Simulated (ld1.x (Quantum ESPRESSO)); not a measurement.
**Pa: a PAW potential and its near relatives**

One potential is built and tested. Then a few of its settings are changed, to learn what that costs or gains.

The numbers are computed with ld1.x (Quantum ESPRESSO) 7.5 (LDA (PZ), scalar-relativistic, spin-unpolarised reference atom).

2 further runs of the same task are left out: 2 that didn't finish.

## Step 1: Starting point

Typed settings, in words:

```
element                 : protactinium (Pa, Z = 91)
type                    : PAW
frozen core             : [Xe] 4f14 5d10
valence charge          : 13
reference configuration : 5f2 6s2 6p6 6d1 7s1 7p1
partial waves           : 6s (bound): rcut 1.90, rcutus 2.00 bohr; 7s (bound): rcut 1.90, rcutus 2.00 bohr; 6p (bound): rcut 2.40, rcutus 2.90 bohr; 7p (bound): rcut 2.40, rcutus 2.90 bohr; 6d (bound): rcut 3.85, rcutus 4.55 bohr; 6d channel at 2.7 Ry: rcut 3.85, rcutus 4.55 bohr; 5f (bound): rcut 1.90, rcutus 2.20 bohr; 5f channel at 0.45 Ry: rcut 1.90, rcutus 2.20 bohr
local potential         : all-electron potential smoothed inside 3.35 bohr (lloc = -1)
core correction         : Bessel-smoothed model core inside 1.00 bohr
augmentation charge     : PSQ, inside the norm-conserving radii
```

The outer shells as boxes (Hund's rule for the drawing; the calculation is spin-unpolarised):

```
[Xe] core
4f [↑↓][↑↓][↑↓][↑↓][↑↓][↑↓][↑↓]
5d [↑↓][↑↓][↑↓][↑↓][↑↓]
5f [↑ ][↑ ][  ][  ][  ][  ][  ]
6s [↑↓]
6p [↑↓][↑↓][↑↓]
6d [↑ ][  ][  ][  ][  ]
7s [↑ ]
7p [↑ ][  ][  ]
```

An earlier all-electron run gives the scale for the radii.

All-electron outer shells of the reference configuration (LDA (PZ), scalar-relativistic, ld1.x):

```csv
shell,level (eV),outermost node (bohr),outermost maximum (bohr)
5p,-198.22,0.41,0.71
5d,-94.48,0.43,0.82
6s,-47.26,0.80,1.39
6p,-23.86,0.91,1.65
7s,-5.17,1.79,3.45
5f,-3.81,0.45,1.11
6d,-3.56,1.10,2.43
7p,-1.88,2.25,4.90
```

## Step 2: The first potential

Pa.in reads:

```
 &input
   title='Pa', zed=91., rel=1, dft='PZ', iswitch=3,
   config='[Rn] 5f2 6d1 7s1 7p1',
   nld=4, rlderiv=4.95, eminld=-5.0, emaxld=5.0, deld=0.02
 /
 &inputp
   pseudotype=3, lpaw=.true., tm=.true., lloc=-1, rcloc=3.35,
   nlcc=.true., new_core_ps=.true., rcore=1.00,
   which_augfun='PSQ', rmatch_augfun_nc=.true.,
   file_pseudopw='Pa.UPF', file_wfcaegen='ae.wfc', file_wfcncgen='nc.wfc', file_beta='beta', file_chi='chi', file_wfcusgen='us.wfc'
 /
8
6S  1  0   2.00   0.00  1.90  2.00  0.0
7S  2  0   1.00   0.00  1.90  2.00  0.0
6P  2  1   6.00   0.00  2.40  2.90  0.0
7P  3  1   1.00   0.00  2.40  2.90  0.0
6D  3  2   1.00   0.00  3.85  4.55  0.0
6D  3  2   0.00   2.70  3.85  4.55  0.0
5F  4  3   2.00   0.00  1.90  2.20  0.0
5F  4  3   0.00   0.45  1.90  2.20  0.0
 &test
   configts(1)='5f2 6s2 6p6 6d1 7s1 7p1'
 /
```

Run with:

```console
$ ld1.x < Pa.in > Pa.out
```

Output in Pa.out (without the banner and most projector matrices):

```text
     Program LD1 v.7.5
     --------------------------- All-electron run ----------------------------

     Pa
     scalar relativistic calculation

     atomic number is 91.00
     dft =PZ   lsd =0 sic =0 latt =0  beta=0.20 tr2=1.0E-14
     Exchange-correlation= PZ
                           (   1   1   0   0   0   0   0)
     mesh =1291 r(mesh) = 100.90107 a.u. xmin = -7.00 dx = 0.01250
     1 Ry =  13.60569312 eV, c = 137.03599908

     n l     nl                  e(Ry)          e(Ha)          e(eV)
     1 0     1S 1( 2.00)     -8303.2700     -4151.6350   -112971.7431
     2 0     2S 1( 2.00)     -1546.1599      -773.0799    -21036.5770
     2 1     2P 1( 6.00)     -1289.0214      -644.5107    -17538.0292
     3 0     3S 1( 2.00)      -388.9034      -194.4517     -5291.3007
     3 1     3P 1( 6.00)      -317.3672      -158.6836     -4318.0005
     4 0     4S 1( 2.00)       -98.3566       -49.1783     -1338.2099
     4 1     4P 1( 6.00)       -74.9866       -37.4933     -1020.2453
     3 2     3D 1(10.00)      -254.3633      -127.1817     -3460.7896
     5 0     5S 1( 2.00)       -21.7617       -10.8808      -296.0824
     5 1     5P 1( 6.00)       -14.5687        -7.2843      -198.2169
     4 2     4D 1(10.00)       -51.1637       -25.5819      -696.1182
     6 0     6S 1( 2.00)        -3.4735        -1.7368       -47.2596
     5 2     5D 1(10.00)        -6.9443        -3.4722       -94.4826
     4 3     4F 1(14.00)       -25.7630       -12.8815      -350.5240
     6 1     6P 1( 6.00)        -1.7539        -0.8769       -23.8625
     5 3     5F 1( 2.00)        -0.2802        -0.1401        -3.8127
     6 2     6D 1( 1.00)        -0.2613        -0.1306        -3.5548
     7 0     7S 1( 1.00)        -0.3800        -0.1900        -5.1703
     7 1     7P 1( 1.00)        -0.1380        -0.0690        -1.8776

     final scf error:  1.2E-15 reached in  39 iterations

     Etot =  -54384.302684 Ry,  -27192.151342 Ha, -739936.133030 eV

     Ekin =   63734.120034 Ry,   31867.060017 Ha,  867146.878644 eV
     Encl = -137502.412586 Ry,  -68751.206293 Ha,-1870815.629313 eV
     Eh   =   20282.187936 Ry,   10141.093968 Ha,  275953.224925 eV
     Exc  =    -898.198069 Ry,    -449.099034 Ha,  -12220.607286 eV

     normalization and overlap integrals

     s(1S/1S) =  1.000000  <r> =   0.0139  <r2> =    0.0003  r(max) =   0.0082
     s(2S/2S) =  1.000000  <r> =   0.0582  <r2> =    0.0040  r(max) =   0.0492
     s(2P/2P) =  1.000000  <r> =   0.0541  <r2> =    0.0036  r(max) =   0.0419
     s(3S/3S) =  1.000000  <r> =   0.1503  <r2> =    0.0259  r(max) =   0.1390
     s(3P/3P) =  1.000000  <r> =   0.1543  <r2> =    0.0276  r(max) =   0.1407
     s(4S/4S) =  1.000000  <r> =   0.3260  <r2> =    0.1199  r(max) =   0.3093
     s(4P/4P) =  1.000000  <r> =   0.3509  <r2> =    0.1398  r(max) =   0.3293
     s(3D/3D) =  1.000000  <r> =   0.1403  <r2> =    0.0230  r(max) =   0.1152
     s(5S/5S) =  1.000000  <r> =   0.6814  <r2> =    0.5189  r(max) =   0.6467
     s(5P/5P) =  1.000000  <r> =   0.7679  <r2> =    0.6618  r(max) =   0.7147
     s(4D/4D) =  1.000000  <r> =   0.3644  <r2> =    0.1528  r(max) =   0.3334
     s(6S/6S) =  1.000000  <r> =   1.5064  <r2> =    2.5348  r(max) =   1.3863
     s(5D/5D) =  1.000000  <r> =   0.9070  <r2> =    0.9346  r(max) =   0.8201
     s(4F/4F) =  1.000000  <r> =   0.3623  <r2> =    0.1539  r(max) =   0.2906
     s(6P/6P) =  1.000000  <r> =   1.8601  <r2> =    3.8946  r(max) =   1.6514
     s(5F/5F) =  1.000000  <r> =   1.5918  <r2> =    3.2324  r(max) =   1.1070
     s(6D/6D) =  1.000000  <r> =   3.1840  <r2> =   12.0076  r(max) =   2.4330
     s(7S/7S) =  1.000000  <r> =   4.0085  <r2> =   18.1256  r(max) =   3.4526
     s(7P/7P) =  1.000000  <r> =   5.8003  <r2> =   38.2561  r(max) =   4.8995

     ------------------------ End of All-electron run ------------------------

     --------------------- Generating PAW atomic setup --------------------

      Generating local potential from pseudized AE potential:
      Matching radius rcloc =   3.3500

      Local pseudo, rcloc= 3.367 Estimated cut-off energy=     2.17 Ry

      Computing core charge for nlcc:

       r > 1.00 : true rho core
      Core charge pseudized with two Bessel functions
      Integrated core pseudo-charge :  30.16
      Wfc-us  6S rcutus= 1.992  Estimated cut-off energy=    13.29 Ry
      Wfc-us  7S rcutus= 1.992  Estimated cut-off energy=    24.12 Ry
      Wfc-us  6P rcutus= 2.898  Estimated cut-off energy=    10.24 Ry
      Wfc-us  7P rcutus= 2.898  Estimated cut-off energy=    18.86 Ry
      Wfc-us  6D rcutus= 4.546  Estimated cut-off energy=     5.73 Ry
      Wfc-us  6D rcutus= 4.546  Estimated cut-off energy=     9.43 Ry
      Wfc-us  5F rcutus= 2.202  Estimated cut-off energy=    32.81 Ry
      Wfc-us  5F rcutus= 2.202  Estimated cut-off energy=    47.27 Ry

     Required augmentation: PSQ   radius:    4.550000
      Problem with multipole  3  1:  3  1 l3=  2     -0.0000109
      Problem with multipole  5  2:  5  2 l3=  4      0.0000271
      Problem with multipole  6  2:  6  2 l3=  4      0.0000145

     Q pseudized with Bessel functions
     Expected ecutrho=     182.1064 due to l1=  3   l2=  3

     Estimated PAW energy = -968.329530 Ryd

     The PAW screened D coefficients
     1.05275     0.44519     0.00000     0.00000     0.00000     0.00000
     0.00000     0.00000
     0.44519     0.12729     0.00000     0.00000     0.00000     0.00000
     0.00000     0.00000
     0.00000     0.00000    -0.72492     0.02899     0.00000     0.00000
     0.00000     0.00000
     0.00000     0.00000     0.02899    -0.10264     0.00000     0.00000
     0.00000     0.00000
     0.00000     0.00000     0.00000     0.00000    -0.16585     0.04114
     0.00000     0.00000
     0.00000     0.00000     0.00000     0.00000     0.04114     0.37542
     0.00000     0.00000
     0.00000     0.00000     0.00000     0.00000     0.00000     0.00000
    -1.84750    -1.08446
     0.00000     0.00000     0.00000     0.00000     0.00000     0.00000
    -1.08446    -0.75400

     The PAW descreened D coefficients (US)
    -1.54992    -0.57059     0.00000     0.00000     0.00000     0.00000
     0.00000     0.00000
    -0.57059    -0.18826     0.00000     0.00000     0.00000     0.00000
     0.00000     0.00000
     0.00000     0.00000     4.28640    -0.39300     0.00000     0.00000
     0.00000     0.00000
     0.00000     0.00000    -0.39300    -0.76043     0.00000     0.00000
     0.00000     0.00000
     0.00000     0.00000     0.00000     0.00000     0.84275     1.17527
     0.00000     0.00000
     0.00000     0.00000     0.00000     0.00000     1.17527     0.46058
     0.00000     0.00000
     0.00000     0.00000     0.00000     0.00000     0.00000     0.00000
     1.68337     1.52339
     0.00000     0.00000     0.00000     0.00000     0.00000     0.00000
     1.52339     0.73633

     ------------------- End of pseudopotential generation -------------------

     [... the all-electron block is printed once more ...]


     Computing logarithmic derivative in   4.93035
     Computing logarithmic derivative in   4.93035
     Computing the partial wave expansion
     R is outside the sphere for l=    0 j= 0.00
     R is outside the sphere for l=    0 j= 0.00
     R is outside the sphere for l=    1 j= 0.00
     R is outside the sphere for l=    1 j= 0.00
     R is outside the sphere for l=    2 j= 0.00
     R is outside the sphere for l=    2 j= 0.00
     R is outside the sphere for l=    3 j= 0.00
     R is outside the sphere for l=    3 j= 0.00

     ---------------------- Testing the pseudopotential ----------------------

     Pa
     scalar relativistic calculation

     atomic number is 91.00   valence charge is 13.00
     dft = SLA  PZ   NOGX NOGC   lsd =0 sic =0 latt =0  beta=0.20 tr2=1.0E-14
     mesh =1291 r(mesh) = 100.90107 xmin = -7.00 dx = 0.01250

     n l     nl             e AE (Ry)        e PS (Ry)    De AE-PS (Ry)
     4 3     5F   1( 2.00)       -0.28023       -0.28018       -0.00005
     1 0     6S   1( 2.00)       -3.47352       -3.47349       -0.00003
     2 1     6P   1( 6.00)       -1.75386       -1.75373       -0.00013
     3 2     6D   1( 1.00)       -0.26127       -0.26127        0.00000
     2 0     7S   1( 1.00)       -0.38001       -0.38001        0.00000
     3 1     7P   1( 1.00)       -0.13800       -0.13801        0.00000

     eps = 1.2E-15  iter = 11

     Etot =  -54384.302684 Ry,  -27192.151342 Ha, -739936.133030 eV
     Etotps =  -968.329530 Ry,    -484.164765 Ha,  -13174.794427 eV

     Ekin =     178.602749 Ry,      89.301374 Ha,    2430.014189 eV
     Encl =    -319.113986 Ry,    -159.556993 Ha,   -4341.766970 eV
     Ehrt =      70.380399 Ry,      35.190199 Ha,     957.574106 eV
     Ecxc =    -898.198691 Ry,    -449.099345 Ha,  -12220.615752 eV
     (Ecc =     -88.561313 Ry,     -44.280657 Ha,   -1204.938049 eV)

     ---------------------- End of pseudopotential test ----------------------
```

Wall time 3.6 s (1 thread, shared host). (Generation and the later configuration tests together.)

All-electron and pseudo partial waves u(r) = r·R(r), from the program's wave files:

| r (bohr) | 7p AE | 7p PS |
| --- | --- | --- |
| 0.228 | -0.0689 | -0.0387 |
| 0.455 | 0.0579 | -0.1404 |
| 0.682 | 0.1145 | -0.2693 |
| 0.910 | -0.0156 | -0.3817 |
| 1.138 | -0.1450 | -0.4405 |
| 1.365 | -0.2049 | -0.4296 |
| 1.592 | -0.1991 | -0.3561 |
| 1.820 | -0.1487 | -0.2431 |
| 2.047 | -0.0749 | -0.1196 |
| 2.275 | 0.0083 | -0.0060 |
| 2.502 | 0.0908 | 0.0887 |
| 2.730 | 0.1678 | 0.1679 |
| 2.958 | 0.2363 | 0.2363 |
| 3.185 | 0.2948 | 0.2948 |
| 3.412 | 0.3437 | 0.3437 |
| 3.640 | 0.3833 | 0.3833 |
| 3.868 | 0.4143 | 0.4143 |
| 4.095 | 0.4372 | 0.4372 |
| 4.322 | 0.4533 | 0.4533 |
| 4.550 | 0.4632 | 0.4632 |
| 4.778 | 0.4679 | 0.4679 |
| 5.005 | 0.4679 | 0.4679 |
| 5.232 | 0.4641 | 0.4641 |
| 5.460 | 0.4570 | 0.4570 |
| 5.688 | 0.4474 | 0.4474 |
| 5.915 | 0.4356 | 0.4356 |

## Step 3: Testing the new file in other configurations

Pa.test.in reads:

```
 &input
   title='Pa', zed=91., rel=1, dft='PZ', iswitch=2,
   config='[Rn] 5f2 6d1 7s1 7p1'
 /
 &test
   file_pseudo='Pa.UPF', nconf=10,
   configts(1)='5f2 6s2 6p6 6d1 7s1 7p1',
   configts(2)='5f2 6s2 6p6 6d1 7s2 7p0',
   configts(3)='5f2 6s2 6p6 6d1 7s1 7p0',
   configts(4)='5f2 6s2 6p6 6d1 7s0 7p0',
   configts(5)='5f2 6s2 6p6 6d2 7s1 7p0',
   configts(6)='5f2 6s2 6p6 6d0 7s2 7p0',
   configts(7)='5f1 6s2 6p6 6d2 7s1 7p0',
   configts(8)='5f3 6s2 6p6 6d1 7s0 7p0',
   configts(9)='5f2 6s2 6p6 6d1 7s1 7p1', lsdts(9)=1,
   configts(10)='5f2 6s2 6p6 6d1 7s2 7p0', lsdts(10)=1
 /
```

Run with:

```console
$ ld1.x < Pa.test.in > Pa.test.out
```

Pa.test.out, the pseudopotential blocks, each with the warnings that came before it:

```text
     ---------------------- Testing the pseudopotential ----------------------

     Pa
     scalar relativistic calculation

     atomic number is 91.00   valence charge is 13.00
     dft =SLA  PZ   NOGX NOGC   lsd =0 sic =0 latt =0  beta=0.20 tr2=1.0E-14
     mesh =1291 r(mesh) = 100.90107 xmin = -7.00 dx = 0.01250

     n l     nl             e AE (Ry)        e PS (Ry)    De AE-PS (Ry)
     4 3     5F   1( 2.00)       -0.28023       -0.28018       -0.00005
     1 0     6S   1( 2.00)       -3.47352       -3.47349       -0.00003
     2 1     6P   1( 6.00)       -1.75386       -1.75373       -0.00013
     3 2     6D   1( 1.00)       -0.26127       -0.26127        0.00000
     2 0     7S   1( 1.00)       -0.38001       -0.38001        0.00000
     3 1     7P   1( 1.00)       -0.13800       -0.13801        0.00000

     eps = 1.2E-15  iter = 11

     Etot =  -54384.302684 Ry,  -27192.151342 Ha, -739936.133028 eV
     Etotps =  -968.329530 Ry,    -484.164765 Ha,  -13174.794427 eV

     Ekin =     178.602749 Ry,      89.301374 Ha,    2430.014188 eV
     Encl =    -319.113986 Ry,    -159.556993 Ha,   -4341.766969 eV
     Ehrt =      70.380399 Ry,      35.190199 Ha,     957.574107 eV
     Ecxc =    -898.198691 Ry,    -449.099345 Ha,  -12220.615752 eV
     (Ecc =     -88.561313 Ry,     -44.280657 Ha,   -1204.938049 eV)

     ---------------------- End of pseudopotential test ----------------------

     Warning: n=1, l=0 expected 0 nodes, found 1
     ---------------------- Testing the pseudopotential ----------------------

     Pa
     scalar relativistic calculation

     atomic number is 91.00   valence charge is 13.00
     dft =SLA  PZ   NOGX NOGC   lsd =0 sic =0 latt =0  beta=0.20 tr2=1.0E-14
     mesh =1291 r(mesh) = 100.90107 xmin = -7.00 dx = 0.01250

     n l     nl             e AE (Ry)        e PS (Ry)    De AE-PS (Ry)
     4 3     5F   1( 2.00)       -0.18340       -0.17965       -0.00375
     1 0     6S   1( 2.00)       -3.37377       -3.37158       -0.00219
     2 1     6P   1( 6.00)       -1.65556       -1.64381       -0.01176  !
     3 2     6D   1( 1.00)       -0.18422       -0.18408       -0.00014
     2 0     7S   1( 2.00)       -0.31787       -0.31789        0.00002
     3 1     7P   1( 0.00)       -0.09107       -0.09149        0.00041

     eps = 9.6E-15  iter = 19

     Etot =  -54384.536452 Ry,  -27192.268226 Ha, -739939.313607 eV
     Etotps =  -968.563186 Ry,    -484.281593 Ha,  -13177.973477 eV
     dEtot_ae =      -0.233768 Ry
     dEtot_ps =      -0.233656 Ry,   Delta E=      -0.000112 Ry

     Ekin =     178.873065 Ry,      89.436532 Ha,    2433.692028 eV
     Encl =    -320.769542 Ry,    -160.384771 Ha,   -4364.291949 eV
     Ehrt =      71.672710 Ry,      35.836355 Ha,     975.156895 eV
     Ecxc =    -898.339419 Ry,    -449.169709 Ha,  -12222.530451 eV
     (Ecc =     -88.561313 Ry,     -44.280657 Ha,   -1204.938049 eV)

     ---------------------- End of pseudopotential test ----------------------

     ---------------------- Testing the pseudopotential ----------------------

     Pa
     scalar relativistic calculation

     atomic number is 91.00   valence charge is 13.00
     dft =SLA  PZ   NOGX NOGC   lsd =0 sic =0 latt =0  beta=0.20 tr2=1.0E-14
     mesh =1291 r(mesh) = 100.90107 xmin = -7.00 dx = 0.01250

     n l     nl             e AE (Ry)        e PS (Ry)    De AE-PS (Ry)
     4 3     5F   1( 2.00)       -0.62280       -0.61776       -0.00504  !
     1 0     6S   1( 2.00)       -3.81711       -3.81433       -0.00277
     2 1     6P   1( 6.00)       -2.09756       -2.08202       -0.01554  !
     3 2     6D   1( 1.00)       -0.58998       -0.59006        0.00009
     2 0     7S   1( 1.00)       -0.69057       -0.69105        0.00048
     3 1     7P   1( 0.00)       -0.40003       -0.40138        0.00135

     eps = 7.3E-15  iter = 21

     Etot =  -54384.036223 Ry,  -27192.018112 Ha, -739932.507641 eV
     Etotps =  -968.062485 Ry,    -484.031243 Ha,  -13171.161098 eV
     dEtot_ae =       0.266461 Ry
     dEtot_ps =       0.267045 Ry,   Delta E=      -0.000584 Ry

     Ekin =     178.343999 Ry,      89.172000 Ha,    2426.493725 eV
     Encl =    -314.592728 Ry,    -157.296364 Ha,   -4280.252121 eV
     Ehrt =      66.225152 Ry,      33.112576 Ha,     901.039094 eV
     Ecxc =    -898.038908 Ry,    -449.019454 Ha,  -12218.441796 eV
     (Ecc =     -88.561313 Ry,     -44.280657 Ha,   -1204.938049 eV)

     ---------------------- End of pseudopotential test ----------------------

     Warning: n=2, l=1 expected 0 nodes, found 1
     ---------------------- Testing the pseudopotential ----------------------

     Pa
     scalar relativistic calculation

     atomic number is 91.00   valence charge is 13.00
     dft =SLA  PZ   NOGX NOGC   lsd =0 sic =0 latt =0  beta=0.20 tr2=1.0E-14
     mesh =1291 r(mesh) = 100.90107 xmin = -7.00 dx = 0.01250

     n l     nl             e AE (Ry)        e PS (Ry)    De AE-PS (Ry)
     4 3     5F   1( 2.00)       -1.12585       -1.11787       -0.00799  !
     1 0     6S   1( 2.00)       -4.32604       -4.32326       -0.00278
     2 1     6P   1( 6.00)       -2.60175       -2.57426       -0.02749  !
     3 2     6D   1( 1.00)       -1.04514       -1.04606        0.00091
     2 0     7S   1( 0.00)       -1.09359       -1.09854        0.00495
     3 1     7P   1( 0.00)       -0.73805       -0.74432        0.00627  !

     eps = 3.6E-15  iter = 28

     Etot =  -54383.145625 Ry,  -27191.572813 Ha, -739920.390442 eV
     Etotps =  -967.169670 Ry,    -483.584835 Ha,  -13159.013722 eV
     dEtot_ae =       1.157059 Ry
     dEtot_ps =       1.159860 Ry,   Delta E=      -0.002802 Ry

     Ekin =     177.373136 Ry,      88.686568 Ha,    2413.284457 eV
     Encl =    -307.290558 Ry,    -153.645279 Ha,   -4180.901031 eV
     Ehrt =      60.498074 Ry,      30.249037 Ha,     823.118227 eV
     Ecxc =    -897.750322 Ry,    -448.875161 Ha,  -12214.515376 eV
     (Ecc =     -88.561313 Ry,     -44.280657 Ha,   -1204.938049 eV)

     ---------------------- End of pseudopotential test ----------------------

     ---------------------- Testing the pseudopotential ----------------------

     Pa
     scalar relativistic calculation

     atomic number is 91.00   valence charge is 13.00
     dft =SLA  PZ   NOGX NOGC   lsd =0 sic =0 latt =0  beta=0.20 tr2=1.0E-14
     mesh =1291 r(mesh) = 100.90107 xmin = -7.00 dx = 0.01250

     n l     nl             e AE (Ry)        e PS (Ry)    De AE-PS (Ry)
     4 3     5F   1( 2.00)       -0.12798       -0.12431       -0.00367
     1 0     6S   1( 2.00)       -3.31350       -3.31085       -0.00265
     2 1     6P   1( 6.00)       -1.59977       -1.58842       -0.01135  !
     3 2     6D   1( 2.00)       -0.15193       -0.15105       -0.00088
     2 0     7S   1( 1.00)       -0.29634       -0.29594       -0.00039
     3 1     7P   1( 0.00)       -0.08297       -0.08313        0.00015

     eps = 9.0E-15  iter = 21

     Etot =  -54384.397314 Ry,  -27192.198657 Ha, -739937.420531 eV
     Etotps =  -968.423581 Ry,    -484.211790 Ha,  -13176.074051 eV
     dEtot_ae =      -0.094630 Ry
     dEtot_ps =      -0.094051 Ry,   Delta E=      -0.000579 Ry

     Ekin =     178.241541 Ry,      89.120770 Ha,    2425.099704 eV
     Encl =    -320.618548 Ry,    -160.309274 Ha,   -4362.237576 eV
     Ehrt =      72.353165 Ry,      36.176582 Ha,     984.414957 eV
     Ecxc =    -898.399738 Ry,    -449.199869 Ha,  -12223.351135 eV
     (Ecc =     -88.561313 Ry,     -44.280657 Ha,   -1204.938049 eV)

     ---------------------- End of pseudopotential test ----------------------

     ---------------------- Testing the pseudopotential ----------------------

     Pa
     scalar relativistic calculation

     atomic number is 91.00   valence charge is 13.00
     dft =SLA  PZ   NOGX NOGC   lsd =0 sic =0 latt =0  beta=0.20 tr2=1.0E-14
     mesh =1291 r(mesh) = 100.90107 xmin = -7.00 dx = 0.01250

     n l     nl             e AE (Ry)        e PS (Ry)    De AE-PS (Ry)
     4 3     5F   1( 2.00)       -0.71304       -0.70908       -0.00396
     1 0     6S   1( 2.00)       -3.91280       -3.90947       -0.00334
     2 1     6P   1( 6.00)       -2.18554       -2.17850       -0.00704  !
     3 2     6D   1( 0.00)       -0.64932       -0.64780       -0.00152
     2 0     7S   1( 2.00)       -0.73275       -0.73212       -0.00063
     3 1     7P   1( 0.00)       -0.42790       -0.42789       -0.00001

     eps = 1.9E-15  iter = 24

     Etot =  -54384.128280 Ry,  -27192.064140 Ha, -739933.760145 eV
     Etotps =  -968.155364 Ry,    -484.077682 Ha,  -13172.424782 eV
     dEtot_ae =       0.174404 Ry
     dEtot_ps =       0.174166 Ry,   Delta E=       0.000238 Ry

     Ekin =     178.770035 Ry,      89.385018 Ha,    2432.290241 eV
     Encl =    -314.180467 Ry,    -157.090234 Ha,   -4274.643024 eV
     Ehrt =      65.129860 Ry,      32.564930 Ha,     886.136891 eV
     Ecxc =    -897.874793 Ry,    -448.937396 Ha,  -12216.208890 eV
     (Ecc =     -88.561313 Ry,     -44.280657 Ha,   -1204.938049 eV)

     ---------------------- End of pseudopotential test ----------------------
```


The tests as a table, with energies relative to 5f2 6s2 6p6 6d1 7s1 7p1. A star marks tests that logged a warning.

| valence configuration | charge | ΔE all-electron (eV) | error AE − PS (meV) |
| --- | --- | --- | --- |
| 5f2 6s2 6p6 6d1 7s2 7p0 * | 0 | -3.181 | -1.5 |
| 5f2 6s2 6p6 6d1 7s1 7p0 | +1 | 3.625 | -7.9 |
| 5f2 6s2 6p6 6d1 7s0 7p0 * | +2 | 15.743 | -38 |
| 5f2 6s2 6p6 6d2 7s1 7p0 | 0 | -1.288 | -7.9 |
| 5f2 6s2 6p6 6d0 7s2 7p0 | +1 | 2.373 | +3.2 |

(Part 1 of 2 ends here.)
